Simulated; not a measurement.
# CH3Cl2Si (SMILES [CH2][SiH](Cl)Cl): U-r2SCAN/6-31G(d) (spherical functions)

What is the vertical doublet–quartet gap of CH3Cl2Si at U-r2SCAN/6-31G* (spherical functions)? 

The results are computed with an electronic-structure code.

58 further runs of the same task are left out: 2 that didn't finish, 56 set aside as unsound or not needed. Runs told in other sessions of the task aren't counted.

## Step 1: Starting point

The species is CH3Cl2Si (7 atoms), meant as a doublet with charge 0. As SMILES, `[CH2][SiH](Cl)Cl`. The shape is that of a PBE0-D4/def2-TZVP optimisation. This is one conformer, not always the lowest.

Bond lengths: C1–Si2 1.823 Å, Si2–Cl3 2.049 Å, Si2–Cl4 2.049 Å, C1–H5 1.085 Å, C1–H6 1.085 Å, Si2–H7 1.475 Å. Angles: C1–Si2–Cl3 110.0°, C1–Si2–Cl4 110.0°, Cl3–Si2–Cl4 107.9°, C1–Si2–H7 112.5°, Cl3–Si2–H7 108.1°, Cl4–Si2–H7 108.2°, Si2–C1–H5 122.1°, Si2–C1–H6 122.1°, H5–C1–H6 115.8°.

## Step 2: The energy at U-r2SCAN/6-31G(d) (spherical functions)

input.yaml

```yaml
crystal:
  periodic: [false, false, false]
  atoms:
    - {symbol: C, position_ang: [-0.692700, 0.892600, 0.197500]}
    - {symbol: Si, position_ang: [0.466300, -0.499500, -0.003900]}
    - {symbol: Cl, position_ang: [1.593800, -0.235400, -1.694300]}
    - {symbol: Cl, position_ang: [-0.574000, -2.252500, -0.209200]}
    - {symbol: H, position_ang: [-1.447700, 1.127200, -0.545500]}
    - {symbol: H, position_ang: [-0.668800, 1.540600, 1.067500]}
    - {symbol: H, position_ang: [1.384500, -0.641000, 1.142000]}
basis:
  gaussian:
    orbitals: 6-31G_st_-spherical.json
magnetization:
  spin_polarized: true
  initial_magnetization: 1
hamiltonian:
  xc: {name: r2SCAN}
accuracy: high
output: {orbitals: {seedname: orbitals}}
```

The basis set 6-31G* is read from a file made from the Basis Set Exchange's data (not shown).

Started as:

```sh
$ dft run input.yaml --threads 1 --pin off --max-ram 3480MiB --events-out events.jsonl --progress --plain --runs-dir runs
```

Standard output:

```text
Warning: RAYON_NUM_THREADS=1 ignored (pool sized by the plan → 1); use --threads N
Functional definition: r2SCAN
  name "r2SCAN"
  parameter k0 = 0.174
  parameter k1 = 0.065
  parameter a1 = 4.9479
  exchange = r2scan_x(k0 = k0, k1 = k1, a1 = a1)
  correlation = r2scan_c
1599 factors; integrals over basis functions are off by at most 3.7e-9 eV
mean field evaluation 1: about -34002.0756 eV, gradient 2.5e1 eV
mean field evaluation 2: about -33999.5546 eV, gradient 3.1e1 eV
mean field evaluation 4: about -34005.5625 eV, gradient 1.5e0 eV
mean field evaluation 8: about -34005.5616 eV, gradient 4.5e-2 eV
mean field evaluation 16: about -34005.5617 eV, gradient 2.2e-5 eV
mean field -34005.56165460 eV, -1249.6813410091 hartree, gradient 7.2e-8 eV, S^2 0.755413; 0 other end points of the search recorded, 0 dependent functions left out
reference -34005.56165627 eV, -1249.6813410705 hartree; 29, 28 occupied and 45, 46 virtual orbitals, 1599 factors
Total energy: -34005.56165627 eV, -1249.6813410705 hartree
```

Run time: 22 s. Hardware: 1 thread of Arm Neoverse V2, shared host; peak memory 0.39 GiB.

## Step 3: The quartet, same level

molecule.yaml

```yaml
crystal:
  periodic: [false, false, false]
  atoms:
    - {symbol: C, position_ang: [-0.692700, 0.892600, 0.197500]}
    - {symbol: Si, position_ang: [0.466300, -0.499500, -0.003900]}
    - {symbol: Cl, position_ang: [1.593800, -0.235400, -1.694300]}
    - {symbol: Cl, position_ang: [-0.574000, -2.252500, -0.209200]}
    - {symbol: H, position_ang: [-1.447700, 1.127200, -0.545500]}
    - {symbol: H, position_ang: [-0.668800, 1.540600, 1.067500]}
    - {symbol: H, position_ang: [1.384500, -0.641000, 1.142000]}
basis:
  gaussian:
    orbitals: 6-31G_st_-spherical.json
magnetization:
  spin_polarized: true
  initial_magnetization: 3
hamiltonian:
  xc: r2scan
accuracy: high
output:
  orbitals: {seedname: orbitals}
```

The basis set 6-31G* is read from a file made from the Basis Set Exchange's data (not shown).

Started as:

```sh
$ dft run molecule.yaml --threads 1 --pin off --max-ram 3480MiB --events-out events.jsonl --progress --plain --runs-dir runs
```

Standard output:

```text
Warning: RAYON_NUM_THREADS=1 ignored (pool sized by the plan → 1); use --threads N
[... 7 set-up lines as earlier in the session ...]
1599 factors; integrals over basis functions are off by at most 3.7e-9 eV
mean field evaluation 1: about -33993.4975 eV, gradient 2.7e1 eV
mean field evaluation 2: about -33978.8495 eV, gradient 4.9e1 eV
mean field evaluation 4: about -33996.9305 eV, gradient 1.2e1 eV
mean field evaluation 8: about -33998.1413 eV, gradient 9.8e-1 eV
mean field evaluation 16: about -33998.1384 eV, gradient 1.8e-2 eV
mean field evaluation 32: about -33998.1384 eV, gradient 9.9e-6 eV
mean field evaluation 64: about -33998.1293 eV, gradient 6.1e-1 eV
mean field evaluation 96: about -33997.9125 eV, gradient 1.3e0 eV
mean field -33998.13838712 eV, -1249.4085409609 hartree, gradient 4.5e-8 eV, S^2 3.757865; 10 other end points of the search recorded, 0 dependent functions left out
reference -33998.13838905 eV, -1249.4085410316 hartree; 30, 27 occupied and 44, 47 virtual orbitals, 1599 factors
Total energy: -33998.13838905 eV, -1249.4085410316 hartree
```

It took 90 s on 1 thread of Arm Neoverse V2, shared host; peak memory 0.4 GiB.

## Step 4: What came out

Level: U-r2SCAN/6-31G* (spherical functions).

| quantity | value |
| --- | --- |
| doublet: total energy | -1249.68134 Eh |
| doublet: HOMO energy (highest over α and β) | -6.74 eV |
| doublet: LUMO energy (lowest over α and β) | -3.51 eV |
| doublet: ⟨S²⟩ | 0.755 |
| quartet: total energy | -1249.40854 Eh |
| quartet: HOMO energy (highest over α and β) | -0.79 eV |
| quartet: ⟨S²⟩ | 3.758 |
| vertical energy of the quartet above the doublet | 7.423 eV |

At this shape the quartet lies 7.42 eV (716 kJ/mol) above the doublet.
